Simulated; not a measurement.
# C2H5AlGe: vertical spin-state energies from a Python script

Which spin state of C2H5AlGe lies lowest at this geometry? The task is vertical spin-state energies, for C2H5AlGe.

All numbers are computed with an electronic-structure code through its Python package. Level of theory: PBE0+D4/cc-pVDZ.

**1. The system**

Bond lengths: Ge1–Al2 2.391 Å, Al2–C3 1.811 Å, Al2–C4 1.852 Å, C3–C4 1.538 Å, Ge1–H5 1.544 Å, Ge1–H6 1.591 Å, Ge1–H7 1.571 Å, C3–H8 1.034 Å, C4–H9 1.025 Å. Angles (14 of 15 angles, heavy atoms first): Ge1–Al2–C3 156.7°, Ge1–Al2–C4 153.2°, C3–Al2–C4 49.6°, Al2–C3–C4 66.5°, Al2–C4–C3 63.8°, Al2–Ge1–H5 112.7°, Al2–Ge1–H6 111.1°, Al2–Ge1–H7 110.0°, Al2–C3–H8 148.7°, C4–C3–H8 144.5°, Al2–C4–H9 150.6°, C3–C4–H9 145.6°, H5–Ge1–H6 109.4°, H5–Ge1–H7 107.6°.

c2h5alge.xyz, read by the script:

```xyz
9

Ge   -0.34280    1.48510   -1.29880
Al    0.04740   -0.34100    0.19500
C    -0.34880   -1.54950    1.48470
C     1.13890   -1.53660    1.09400
H     0.57830    1.45060   -2.53720
H    -0.17530    2.88100   -0.55480
H    -1.82850    1.45340   -1.80970
H    -1.04430   -1.94890    2.13660
H     2.06370   -1.94040    1.27310
```

**2. Script**

run_spin.py

```python
import dft as az


def main() -> None:
    c2h5alge = az.Crystal.molecule_from_extxyz("c2h5alge.xyz")

    calculation = c2h5alge.calculation()
    calculation = calculation.basis(gaussian="cc-pVDZ")
    calculation = calculation.functional("PBE0", dispersion="d4")
    calculation = calculation.accuracy("medium")
    found = {}
    for unpaired in [0, 2]:
        report = calculation.spin("collinear", total=unpaired).run(threads=1).report
        s = unpaired / 2
        found[unpaired] = report["free_energy_ev"]
        print(f"2S+1 = {unpaired + 1}: E = {found[unpaired]:.5f} eV, <S^2> = {abs(report['mean_field']['state']['spin_squared']):.3f} (pure state {s * (s + 1):.2f})")
    lowest = min(found, key=found.get)
    for unpaired, e in found.items():
        print(f"multiplicity {unpaired + 1}: {96.485332 * (e - found[lowest]):.1f} kJ/mol above the lowest")


if __name__ == "__main__":
    main()
```

**3. The calls as engine input**

The engine receives this input (first run):

```yaml
crystal:
  periodic: [false, false, false]
  atoms:
    - { symbol: Ge, position_ang: [-0.3428, 1.4851, -1.2988] }
    - { symbol: Al, position_ang: [0.0474, -0.341, 0.195] }
    - { symbol: C, position_ang: [-0.3488, -1.5495, 1.4847] }
    - { symbol: C, position_ang: [1.1389, -1.5366, 1.094] }
    - { symbol: H, position_ang: [0.5783, 1.4506, -2.5372] }
    - { symbol: H, position_ang: [-0.1753, 2.881, -0.5548] }
    - { symbol: H, position_ang: [-1.8285, 1.4534, -1.8097] }
    - { symbol: H, position_ang: [-1.0443, -1.9489, 2.1366] }
    - { symbol: H, position_ang: [2.0637, -1.9404, 1.2731] }
accuracy: medium
basis:
  gaussian:
    orbitals: cc-pVDZ
hamiltonian:
  xc: pbe0
  dispersion: d4
magnetization:
  spin_polarized: true
  initial_magnetization: 0.0
```

**4. Running it**

On the command line:

```sh
> python run_spin.py
```

Log:

```text
2S+1 = 1: E = -65253.69230 eV, <S^2> = 0.000 (pure state 0.00)
2S+1 = 3: E = -65250.54741 eV, <S^2> = 2.029 (pure state 2.00)
multiplicity 1: 0.0 kJ/mol above the lowest
multiplicity 3: 303.4 kJ/mol above the lowest
```

It took 28 s on 1 thread of Arm Neoverse V2, shared host; peak memory 0.37 GiB.

**5. Inputs of later runs**

The engine's inputs for the other runs:

Run 2, against run 1:

```diff
@@ -22 +22 @@
-  initial_magnetization: 0.0
+  initial_magnetization: 2.0
```

**6. The engine's runs**

One row for each of the 2 runs:

| run | 2S+1 | energy from run 1 (eV) | <S²> | SCF cycles | CPU time (s) |
| --- | --- | --- | --- | --- | --- |
| 1 | 1 | 0.0000 | 0.00 | 17 | 6.8 |
| 2 | 3 | 3.1449 | 2.03 | 65 | 21 |

**7. Outcome**

| quantity | value |
| --- | --- |
| runs compared | 2 |
| lowest | run 1 (2S+1 = 1) |
| next above it by | 3.145 eV |

What this shows: In order: multiplicity 1 (+0.00 eV) and multiplicity 3 (+3.14 eV), all at the one geometry. The geometry is a force-field or estimated start, not a minimum of this method, and the basis set is short of its limit. All parts are taken at fixed geometry, without zero-point energy.
